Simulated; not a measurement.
# B3Au: a trial structure relaxed

Where does B3Au go from the start given, BiF3 (D0_3) type (Fm-3m, No. 225)?

Method: DFT PBE, scalar-relativistic, plane waves, PAW.

**1. The structure to begin with**

The structure is cubic, space group Fm-3m (No. 225). The conventional cell has a = 5.571 Å, b = 5.571 Å, c = 5.571 Å, α = 90.00°, β = 90.00°, γ = 90.00°. B (site symmetry m-3m) has 8 B at 2.41 Å as nearest neighbours. B (site symmetry -43m) is surrounded by 4 B at 2.41 Å and 4 Au at 2.41 Å. Around Au (site symmetry m-3m) lie 8 B at 2.41 Å.

Structure file:

```xyz
4
Lattice="0.0000 2.7856 2.7856 2.7856 0.0000 2.7856 2.7856 2.7856 0.0000" Properties=species:S:1:pos:R:3 pbc="T T T"
B     2.7856    2.7856    2.7856
B     1.3928    1.3928    1.3928
B     4.1783    4.1783    4.1783
Au    0.0000    0.0000    0.0000
```

This is candidate A: BiF3 (D0_3) type (Fm-3m, No. 225).

**2. Probe: one point at the start (candidate A)**

The input, input.yaml:

```yaml
crystal:
  lattice:
    - [0.0, 2.7855655533, 2.7855655533]
    - [2.7855655533, 0.0, 2.7855655533]
    - [2.7855655533, 2.7855655533, 0.0]
  atoms:
    - { symbol: B, position: [0.5, 0.5, 0.5] }
    - { symbol: B, position: [0.25, 0.25, 0.25] }
    - { symbol: B, position: [0.75, 0.75, 0.75] }
    - { symbol: Au, position: [0.0, 0.0, 0.0] }
basis:
  ecutwfc: 420
kpoints:
  mp_grid: { grid: [6, 6, 6] }
hamiltonian:
  xc: pbe
scf:
  occupations: { method: gaussian, width: 0.1 }
  lower_state_search: "off"
output:
  forces: true
  stress: true
  eigenvalues: true
```

Launch:

```console
$ dft run input.yaml --threads 1 --pin off --max-ram 2560MiB --backend cpu --events-out ev --progress --plain --runs-dir out
```

Log, cut to the lines that bear on the results:

```text
[...]
SCF converged after 6 iterations
Free energy (F): -13609.276394 eV
[...]
E sigma→0 (E₀):  -13609.270431 eV
Entropy (-TS):   -0.011925 eV (-2.981 meV/atom)
Fermi energy:    13.917797 eV
[...]
--- Forces (eV/Å), atoms counted from 1 ---
  atom   1  B      0.00000000     0.00000000     0.00000000
  atom   2  B      0.00000000    -0.00000000     0.00000000
  atom   3  B     -0.00000000    -0.00000000     0.00000000
  atom   4  Au    -0.00000000     0.00000000     0.00000000
[...]
--- Stress (GPa, compression-positive) ---
       -8.671757      -0.000000      -0.000000
       -0.000000      -8.671757      -0.000000
       -0.000000      -0.000000      -8.671757
  P = ⅓ Tr σ = -8.6718 GPa (-86.718 kbar)
--- Band table (eV; the first three rows and the last of 16) ---
  k-point 0: bands = ["-93.4214", "-44.8214", "-44.8214", "-44.8214", "0.3178", "6.5486", "6.5486", "6.5486", "8.1593", "8.1593", "11.7271", "13.0172", "13.0172", "13.0172", "14.2048", "16.1009", "16.1009", "16.1009"]
[...]
```

It took 0.94 s on 1 thread of Arm Neoverse V2, shared host; peak memory 0.28 GiB.

The probe gives pressure -8.7 GPa, largest force 0.00 eV/Å, gap on this mesh none (metal). With stress or forces this large, a rough relaxation on a coarse mesh goes ahead of the careful one.

**3. Rough relaxation on the coarse mesh (candidate A)**

Changes to input.yaml since step 2:

```diff
@@ -23 +23,6 @@
   eigenvalues: true
+relax:
+  adjacent_minimum: "off"
+  f_tol: 0.04
+  max_steps: 70
+  cell: { stress_tol: 0.4 }
```

Launch:

```console
$ dft run input.yaml --threads 1 --pin off --max-ram 2560MiB --backend cpu --events-out ev --progress --plain --runs-dir out
```

Log:

```text
Warning: RAYON_NUM_THREADS=1 ignored (pool sized by the plan → 1); use --threads N
Engine: dft, aarch64-unknown-linux-gnu
Pseudopotentials: kind: paw
Pseudopotential: B, paw, valence charge 3, recommended cutoff 420 eV (normal), B.paw
Pseudopotential: Au, paw, valence charge 19, recommended cutoff 420 eV (normal), Au.paw
Functional definition: PBE
  parameter kappa = 0.804
  parameter beta = 0.06672455060314922
  exchange = pbe_x(kappa = kappa, mu = beta*pi^2/3)
  correlation = pbe_c(beta = beta)
Crystal: 4 atoms, lattice volume = 43.228 Å³
Basis set: ecut = 420 eV, 869 PW (Γ), exchange–correlation on 54×54×54 points (8 copies of the dense FFT grid, shifted against one another)
Bands: 18, of which v1, the nominal top of the filled ones, is band 14 counted from 1 (13 counted from 0)
Symmetry: 48 space group operations
Space group: Fm-3m (ITA 225), of the structure as read, at distance tolerance 3.5e-5 Å
k-points: 16 of 216
Non-local potential: B, projectors of the file, l = 0: 2, l = 1: 2, l = 2: 1
Non-local potential: Au, projectors of the file, l = 0: 3, l = 1: 2, l = 2: 2, l = 3: 1
PAW form: soft (Blöchl's): semilocal exchange-correlation on the pseudo side does not see the compensation charge
PAW one-centre angular grid: B, 110 points (default); XC on 64 Gauss nodes
PAW one-centre angular grid: Au, 590 points (default); XC on 64 Gauss nodes
Initial density: superposition of atomic densities (neutral atoms: chi_scale 0, normalization atom), corrected by the library's trained network
Initial wavefunctions: pseudopotential atomic-orbital guess
Functional: x = pbe(κ = 0.804, μ = 0.2195149727645171), c = pbe(β = 0.06672455060314922)
SCF iter   1: F=—  HF=-13609.274903 eV  |F-HF|=—  |Δ(HF+E_count)|=         —  Δρ=2.37e-3  dr2=1.22e-3  ethr=1.77e-3  ⟨swp⟩=4.3  Hψ=1181  notcnv=0
preconditioner: auto → none  [insulator: Δε(μ)=0.272 eV  Ē_g=7.981 eV  σ=0.100 eV  W_gap=0.59  n_scr=14 (ndim 8)  ℏωp=25.3 eV  f_vac=0.000  D(μ)=2.36/eV (n_scr^D=14)  ε∞_Penn≈11.0]
SCF iter   2: F=—  HF=-13609.276222 eV  |F-HF|=—  |Δ(HF+E_count)|=   1.32e-3  Δρ=1.12e-3  dr2=2.09e-4  ethr=4.34e-6  ⟨swp⟩=2.1  Hψ=572  notcnv=0
SCF iter   3: F=—  HF=-13609.276407 eV  |F-HF|=—  |Δ(HF+E_count)|=   1.85e-4  Δρ=3.16e-4  dr2=3.26e-5  ethr=7.46e-7  ⟨swp⟩=2.3  Hψ=434  notcnv=0
SCF iter   4: F=—  HF=-13609.276393 eV  |F-HF|=—  |Δ(HF+E_count)|=   1.38e-5  Δρ=3.90e-5  dr2=4.00e-7  ethr=1.16e-7  ⟨swp⟩=2.5  Hψ=460  notcnv=0
iter 5 did not close the SCF: its close was put off for the readings that it lacked (scf_convergence_deferred on its scf_iter line)
SCF iter   5: F=-13609.276394 eV  HF=-13609.276394 eV  |F-HF|=5.09e-11  |Δ(HF+E_count)|=   4.36e-8  Δρ=7.53e-6  dr2=1.48e-8  ethr=1.43e-9  ⟨swp⟩=2.0  Hψ=446  notcnv=0
SCF iter   6: F=-13609.276394 eV  HF=-13609.276394 eV  |F-HF|=1.88e-9  |Δ(HF+E_count)|=   6.17e-9  Δρ=2.04e-6  dr2=2.24e-9  ethr=5.28e-11  ⟨swp⟩=1.7  Hψ=885  notcnv=0
SCF 1 converged in 6 iterations: F = -13609.276394 eV  dr2 = 2.24e-9
relax step   1: F+E_penalty+E_count = -13609.27639351 eV  Δ(F+E_penalty+E_count) = +0.000e0 eV  max|allowed force component| = 4.626e-17 eV/Å  Δτ_max = 0.0000 Å  P = -8.672 GPa  Ω = 43.228 Å³  (6 SCF iters, dr2 threshold 1.00e-7 eV, accepted)
Crystal: 4 atoms, lattice volume = 40.067 Å³
Basis set: ecut = 420 eV, 749 PW (Γ), exchange–correlation on 54×54×54 points (8 copies of the dense FFT grid, shifted against one another)
Initial density: handed on by an earlier stage of this run
Initial wavefunctions: those handed on with the density
iter 1 solved again at ethr=7.64e-4 eV; its pass at ethr=3.10e-3 eV (dr2=2.14e-1 eV) is discarded
SCF iter   1: F=—  HF=-13609.399563 eV  |F-HF|=—  |Δ(HF+E_count)|=         —  Δρ=1.76e-2  dr2=2.16e-1  ethr=7.64e-4  ⟨swp⟩=1.0  Hψ=1633  notcnv=0
preconditioner: auto → Kerker (q_TF=auto, 2.570 Å⁻¹)  [metal: Δε(μ)=0.067 eV  Ē_g=8.363 eV  σ=0.100 eV  W_gap=0.36  n_scr=14 (ndim 8)  ℏωp=26.2 eV  f_vac=0.000  D(μ)=1.88/eV (n_scr^D=14)]
SCF iter   2: F=—  HF=-13609.352367 eV  |F-HF|=—  |Δ(HF+E_count)|=   4.72e-2  Δρ=5.30e-3  dr2=1.36e-2  ethr=7.64e-4  ⟨swp⟩=2.1  Hψ=451  notcnv=0
preconditioner: auto → none  [insulator: Δε(μ)=0.262 eV  Ē_g=8.482 eV  σ=0.100 eV  W_gap=0.56  n_scr=14 (ndim 8)  ℏωp=26.2 eV  f_vac=0.000  D(μ)=2.18/eV (n_scr^D=14)  ε∞_Penn≈10.6]
SCF iter   3: F=—  HF=-13609.348206 eV  |F-HF|=—  |Δ(HF+E_count)|=   4.16e-3  Δρ=1.58e-3  dr2=9.63e-4  ethr=4.86e-5  ⟨swp⟩=1.2  Hψ=428  notcnv=0
SCF iter   4: F=—  HF=-13609.348147 eV  |F-HF|=—  |Δ(HF+E_count)|=   5.98e-5  Δρ=1.82e-4  dr2=4.42e-6  ethr=3.44e-6  ⟨swp⟩=2.1  Hψ=503  notcnv=0
SCF iter   5: F=—  HF=-13609.348145 eV  |F-HF|=—  |Δ(HF+E_count)|=   2.01e-6  Δρ=8.09e-5  dr2=2.87e-6  ethr=1.58e-8  ⟨swp⟩=2.0  Hψ=516  notcnv=0
SCF iter   6: F=-13609.348144 eV  HF=-13609.348144 eV  |F-HF|=5.57e-9  |Δ(HF+E_count)|=   3.62e-7  Δρ=5.53e-6  dr2=6.64e-9  ethr=1.43e-9  ⟨swp⟩=2.4  Hψ=1132  notcnv=0
SCF 2 converged in 6 iterations: F = -13609.348144 eV  dr2 = 6.64e-9
relax step   2: F+E_penalty+E_count = -13609.34814416 eV  Δ(F+E_penalty+E_count) = -7.175e-2 eV  max|allowed force component| = 3.146e-16 eV/Å  Δτ_max = 0.0000 Å  P = +2.410 GPa  Ω = 40.067 Å³  energy of the carried Pulay correction = +2.705e-3 eV  (6 SCF iters, dr2 threshold 4.00e-7 eV, accepted)
Crystal: 4 atoms, lattice volume = 40.715 Å³
Basis set: ecut = 420 eV, 821 PW (Γ), exchange–correlation on 54×54×54 points (8 copies of the dense FFT grid, shifted against one another)
iter 1 solved again at ethr=3.88e-5 eV; its pass at ethr=3.10e-3 eV (dr2=1.09e-2 eV) is discarded
SCF iter   1: F=—  HF=-13609.354636 eV  |F-HF|=—  |Δ(HF+E_count)|=         —  Δρ=3.95e-3  dr2=1.12e-2  ethr=3.88e-5  ⟨swp⟩=1.0  Hψ=1592  notcnv=0
preconditioner: auto → Kerker (q_TF=auto, 2.563 Å⁻¹)  [metal: Δε(μ)=0.090 eV  Ē_g=8.440 eV  σ=0.100 eV  W_gap=0.45  n_scr=14 (ndim 8)  ℏωp=26.0 eV  f_vac=0.000  D(μ)=2.17/eV (n_scr^D=14)]
SCF iter   2: F=—  HF=-13609.352175 eV  |F-HF|=—  |Δ(HF+E_count)|=   2.46e-3  Δρ=1.22e-3  dr2=7.55e-4  ethr=3.88e-5  ⟨swp⟩=2.6  Hψ=402  notcnv=0
SCF iter   3: F=—  HF=-13609.351979 eV  |F-HF|=—  |Δ(HF+E_count)|=   1.96e-4  Δρ=5.99e-4  dr2=1.28e-4  ethr=2.70e-6  ⟨swp⟩=1.9  Hψ=402  notcnv=0
SCF iter   4: F=—  HF=-13609.351933 eV  |F-HF|=—  |Δ(HF+E_count)|=   4.58e-5  Δρ=7.93e-5  dr2=1.34e-6  ethr=4.56e-7  ⟨swp⟩=2.1  Hψ=505  notcnv=0
SCF iter   5: F=-13609.351933 eV  HF=-13609.351933 eV  |F-HF|=4.63e-8  |Δ(HF+E_count)|=   1.59e-7  Δρ=1.36e-5  dr2=8.10e-8  ethr=1.43e-9  ⟨swp⟩=5.0  Hψ=1237  notcnv=0
SCF 3 converged in 5 iterations: F = -13609.351933 eV  dr2 = 8.10e-8
relax step   3: F+E_penalty+E_count = -13609.35193315 eV  Δ(F+E_penalty+E_count) = -3.789e-3 eV  max|allowed force component| = 3.238e-16 eV/Å  Δτ_max = 0.0000 Å  P = -0.213 GPa  Ω = 40.715 Å³  energy of the carried Pulay correction = +2.134e-3 eV  (5 SCF iters, dr2 threshold 4.00e-7 eV, accepted)
Initial wavefunctions: pseudopotential atomic-orbital guess (no wavefunctions were taken with the density)
iter 1 solved again at ethr=1.31e-8 eV; its pass at ethr=3.10e-3 eV (dr2=3.66e-6 eV) is discarded
SCF iter   1: F=—  HF=-13609.350074 eV  |F-HF|=—  |Δ(HF+E_count)|=         —  Δρ=1.31e-4  dr2=1.22e-6  ethr=1.31e-8  ⟨swp⟩=3.1  Hψ=2035  notcnv=0
preconditioner: auto → Kerker (q_TF=auto, 2.563 Å⁻¹)  [metal: Δε(μ)=0.048 eV  Ē_g=8.404 eV  σ=0.100 eV  W_gap=0.26  n_scr=14 (ndim 8)  ℏωp=26.0 eV  f_vac=0.000  D(μ)=2.22/eV (n_scr^D=14)]
SCF iter   2: F=—  HF=-13609.350068 eV  |F-HF|=—  |Δ(HF+E_count)|=   5.50e-6  Δρ=6.84e-5  dr2=2.60e-7  ethr=4.35e-9  ⟨swp⟩=2.6  Hψ=527  notcnv=0
SCF iter   3: F=—  HF=-13609.350069 eV  |F-HF|=—  |Δ(HF+E_count)|=   7.23e-7  Δρ=1.70e-5  dr2=1.81e-8  ethr=9.28e-10  ⟨swp⟩=2.9  Hψ=523  notcnv=0
SCF iter   4: F=-13609.350069 eV  HF=-13609.350069 eV  |F-HF|=1.20e-10  |Δ(HF+E_count)|=   5.14e-8  Δρ=1.58e-6  dr2=7.50e-10  ethr=9.14e-12  ⟨swp⟩=4.4  Hψ=1068  notcnv=0
SCF 4 converged in 4 iterations: F = -13609.350069 eV  dr2 = 7.50e-10
relax step   4: F+E_penalty+E_count = -13609.35006924 eV  Δ(F+E_penalty+E_count) = +1.864e-3 eV  max|allowed force component| = 3.053e-16 eV/Å  Δτ_max = 0.0000 Å  P = -0.242 GPa  Ω = 40.715 Å³  stress off target by 2.42e-1 GPa  SCF on the basis re-selected at this cell (its energy is not comparable with the rows above)  (4 SCF iters)
basis re-selected at this cell: Δ(F+E_penalty+E_count) = +1.864e-3 eV, ΔP = -0.029 GPa vs the last step (what re-selecting the basis moved, of the pressure what is left beyond the Pulay correction that the steps carried, after the strain that the cell walked since its last selection, with what the two solves' SCF thresholds leave and, on support functions, any second-order correction that the steps lacked; it is no measure of the basis error at this ecutwfc). This SCF's stress stands 2.42e-1 GPa from its target on what of the cell is left free (relax.cell.stress_tol is 4.00e-1 GPa) and its largest allowed force component is 3.05e-16 eV/Å (relax.f_tol is 4.00e-2 eV/Å): within both
SCF converged after 4 iterations
Free energy (F): -13609.350069 eV
Harris-Foulkes:  -13609.350069 eV  (|F-HF|=1.20e-10)
Internal energy: -13609.338978 eV  (E = F + TS)
E sigma→0 (E₀):  -13609.344524 eV
Entropy (-TS):   -0.011091 eV (-2.773 meV/atom)
Fermi energy:    15.112181 eV
--- Per-component energies (eV) ---
  E_band       = -270.263490
  E_kinetic    = 724.963831
  E_local      = -2388.073902  (includes V_loc(G=0)·N_el)
  E_nonlocal   = 111.814104
  E_hartree    = 1014.908227
  E_xc         = -319.607719
  E_vxc        = -383.692778  (∫ρ·V_xc dr)
  E_paw        = -9939.217908  (= ΣΔE_a)
  E_vpaw       = -365.091461  (= ΣTr[D̂ρ^β])
  E_aug_tail   = 0.001476  (compensation charges beyond the density's cutoff)
  E_ewald      = -2814.127088
  E_smearing   = -0.011091  (= −TS)
  E_closure    = -0.000000  (closes the sum)
  Σ components = -13609.350069   (vs F -13609.350069, Δ=0.00e0)
--- Forces (eV/Å), atoms counted from 1 ---
  atom   1  B     -0.00000000     0.00000000     0.00000000
  atom   2  B      0.00000000    -0.00000000     0.00000000
  atom   3  B     -0.00000000     0.00000000     0.00000000
  atom   4  Au     0.00000000    -0.00000000    -0.00000000
  max |Σ_I F_I| component: 8.79e-17 eV/Å
--- Stress (GPa, compression-positive) ---
       -0.242489      -0.000000      -0.000000
       -0.000000      -0.242489      -0.000000
       -0.000000      -0.000000      -0.242489
  P = ⅓ Tr σ = -0.2425 GPa (-2.425 kbar)
--- Band table (eV; the first three rows and the last of 16) ---
  k-point 0: bands = ["-92.5435", "-43.9486", "-43.9486", "-43.9486", "0.8469", "7.2271", "7.2271", "7.2271", "8.9880", "8.9880", "13.0168", "13.9843", "13.9843", "13.9843", "15.7282", "17.4062", "17.4062", "17.4062"]
  k-point 1: bands = ["-92.5434", "-43.9500", "-43.9489", "-43.9489", "1.2530", "6.7930", "7.3477", "7.3477", "8.8002", "8.8002", "12.4242", "13.3921", "14.3914", "14.3914", "15.3735", "16.1264", "16.1264", "17.0707"]
  k-point 2: bands = ["-92.5434", "-43.9527", "-43.9493", "-43.9493", "2.4073", "5.7431", "7.4024", "7.4024", "8.8300", "8.8300", "10.1751", "12.9479", "14.4849", "14.4849", "15.1368", "15.1368", "16.1244", "18.5274"]
  k-point 15: bands = ["-92.5434", "-43.9531", "-43.9516", "-43.9509", "5.0400", "5.6042", "5.7874", "7.3505", "8.9166", "9.1644", "9.4982", "9.6090", "10.9886", "15.3237", "15.6784", "17.7004", "19.0791", "19.0838"]
--- Relaxed structure (3 steps of the walk, 3 accepted, 1 SCFs on fresh bases) ---
  F+E_penalty+E_count = -13609.35006924 eV   max|allowed force component| = 3.053e-16 eV/Å   (the final SCF, on the basis selected at the relaxed cell)
  cell:  # Å, volume = 40.7148 Å³
    - [4.2036819271388605e-34, 2.7304904637462344, 2.7304904637462344]
    - [2.7304904637462344, -5.73229353700754e-35, 2.7304904637462344]
    - [2.7304904637462344, 2.7304904637462344, 3.885221175082887e-34]
  atoms:
    - { symbol: B, position: [0.5000000000000001, 0.5000000000000001, 0.5000000000000001] }
    - { symbol: B, position: [0.25000000000000006, 0.25000000000000006, 0.25000000000000006] }
    - { symbol: B, position: [0.7500000000000001, 0.7500000000000001, 0.7500000000000001] }
    - { symbol: Au, position: [-1.9400254520033198e-34, 3.6685164061164153e-34, 1.1280459915474247e-34] }
```

Run time: 3.6 s. Hardware: 1 thread of Arm Neoverse V2, shared host; peak memory 0.29 GiB.

Relaxation path:

| step | E - E(step 1) (eV/cell) | largest force component (eV/Å) | pressure (GPa) | volume (Å³) |
| --- | --- | --- | --- | --- |
| 1 | 0.0000 | 0.0000 | -8.67 | 43.23 |
| 2 | -0.0717 | 0.0000 | 2.41 | 40.07 |
| 3 | -0.0755 | 0.0000 | -0.21 | 40.71 |
| 4 | -0.0737 | 0.0000 | -0.24 | 40.71 |

Step 1 is the start. Step 4 repeats the geometry before it on a plane-wave basis chosen anew for that cell, so its energy need not be comparable with the rows above.

Lengths and angles in the start's conventional setting:

|  | before | after | change |
| --- | --- | --- | --- |
| a (Å) | 5.571 | 5.461 | -2.0 % |
| b (Å) | 5.571 | 5.461 | -2.0 % |
| c (Å) | 5.571 | 5.461 | -2.0 % |
| volume (Å³/atom) | 10.81 | 10.18 | -5.8 % |
| shortest distance (Å) | 2.412 | 2.365 | -2.0 % |
| space group (0.01 Å) | Fm-3m | Fm-3m | same |

The run keeps the 48 symmetry operations of the start, so it could not have lowered the symmetry.

[end of part 1 of 3]
